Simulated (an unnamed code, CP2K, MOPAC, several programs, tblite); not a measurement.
**BeSiAs2 (ordering on zincblende) from semi-empirical methods to plane-wave DFT**

BeSiAs2, ordered on the zincblende lattice (P-4m2) with 8 atoms a cell, relaxed with r2SCAN in the unnamed code, was computed with several methods. It is tetragonal, P-4m2 (No. 115); conventional cell a = 3.816 Å, c = 10.543 Å, 19.19 Å³ an atom. Around Be lie 4 As at 2.22–2.29 Å; around As lie 4 Be at 2.22 Å; around As lie 2 Be at 2.29 Å and 2 Si at 2.35 Å; around Si lie 4 As at 2.35–2.42 Å; around As lie 4 Si at 2.42 Å. No spin polarisation. The prototype was imposed, so other structures may be more stable.

```cif
data_structure
_symmetry_space_group_name_H-M 'P-4m2'
_symmetry_Int_Tables_number 115
_cell_length_a 3.8156
_cell_length_b 3.8156
_cell_length_c 10.5433
_cell_angle_alpha 90.000
_cell_angle_beta 90.000
_cell_angle_gamma 90.000
_cell_volume 153.50
loop_
_atom_site_label
_atom_site_type_symbol
_atom_site_symmetry_multiplicity
_atom_site_Wyckoff_symbol
_atom_site_fract_x
_atom_site_fract_y
_atom_site_fract_z
_atom_site_occupancy
Be1 Be 2 g 0.50000 0.00000 0.89273 1
As1 As 1 b 0.50000 0.50000 0.00000 1
As2 As 2 e 0.00000 0.00000 0.22812 1
Si1 Si 2 g 0.50000 0.00000 0.35908 1
As3 As 1 c 0.50000 0.50000 0.50000 1
```

Gaps and times are for a single point on this cell; volume and bulk modulus come from each method's own relaxation or energy curve at fixed shape, which is too stiff where a cell has free coordinates or axes. Times are rough, from shared hosts (Arm Neoverse V2), and each method has its own mesh and cell size. A double dagger marks a value from a curve with shape and coordinates held. PM6 (MOPAC) and PM7 (MOPAC): levels, charges or heat of formation failed a check of plausibility, so no values are given. PM6 (MOPAC), PM7 (MOPAC), GFN1-xTB (tblite), GFN2-xTB (tblite) treat a cluster of cells at its zone centre, which samples few k points: where these miss a band edge, the gap comes out too large for that reason alone. Gaps from k meshes are read at a limited set of points (mesh, symmetry points, PBE's band edges), so each method's own least gap may be somewhat smaller. xTB and the PM methods were fitted mostly to molecules, and can miss a solid's gap by electronvolts. Minimal bases can be far off for gaps. d marks a direct gap, i an indirect one (no mark: not told apart), a dash a value that wasn't computed or didn't pass its checks.

```json
{"method": "light PBE (260 eV, its own mesh)", "kind": "light plane-wave", "gap (eV)": "overlap 0.12", "own volume (Å³/atom)": "–", "bulk modulus (GPa)": "–", "atoms computed": "8", "processor time": "4.8 s"}
{"method": "GFN1-xTB (tblite)", "kind": "tight binding", "gap (eV)": "0.09", "own volume (Å³/atom)": "18.52‡", "bulk modulus (GPa)": "88‡", "atoms computed": "72", "processor time": "–"}
{"method": "PBE/SZV (CP2K)", "kind": "small basis", "gap (eV)": "0", "own volume (Å³/atom)": "–", "bulk modulus (GPa)": "–", "atoms computed": "8", "processor time": "–"}
{"method": "GFN2-xTB (tblite)", "kind": "tight binding", "gap (eV)": "0.42", "own volume (Å³/atom)": "19.94‡", "bulk modulus (GPa)": "56‡", "atoms computed": "72", "processor time": "–"}
{"method": "PBE/DZVP (CP2K)", "kind": "small basis", "gap (eV)": "overlap 0.10", "own volume (Å³/atom)": "–", "bulk modulus (GPa)": "–", "atoms computed": "8", "processor time": "–"}
{"method": "PM6 (MOPAC)", "kind": "semi-empirical", "gap (eV)": "–", "own volume (Å³/atom)": "–", "bulk modulus (GPa)": "–", "atoms computed": "72", "processor time": "–"}
{"method": "PBE", "kind": "semilocal", "gap (eV)": "overlap 0.13", "own volume (Å³/atom)": "19.55", "bulk modulus (GPa)": "72‡", "atoms computed": "8", "processor time": "23 s"}
{"method": "PM7 (MOPAC)", "kind": "semi-empirical", "gap (eV)": "–", "own volume (Å³/atom)": "–", "bulk modulus (GPa)": "–", "atoms computed": "72", "processor time": "–"}
{"method": "r2SCAN", "kind": "semilocal", "gap (eV)": "overlap 0.06", "own volume (Å³/atom)": "19.19", "bulk modulus (GPa)": "80‡", "atoms computed": "8", "processor time": "49 s"}
```

Volumes against r2SCAN's: PBE +1.9 %.

With PBE and r2SCAN the bands overlap or touch, or nearly. Semilocal functionals can close a real gap, so this doesn't show a metal; small gaps of other methods may in turn close between the points read or with spin-orbit coupling, and the solid may be a semimetal.

The runs are scalar-relativistic, without spin-orbit coupling.
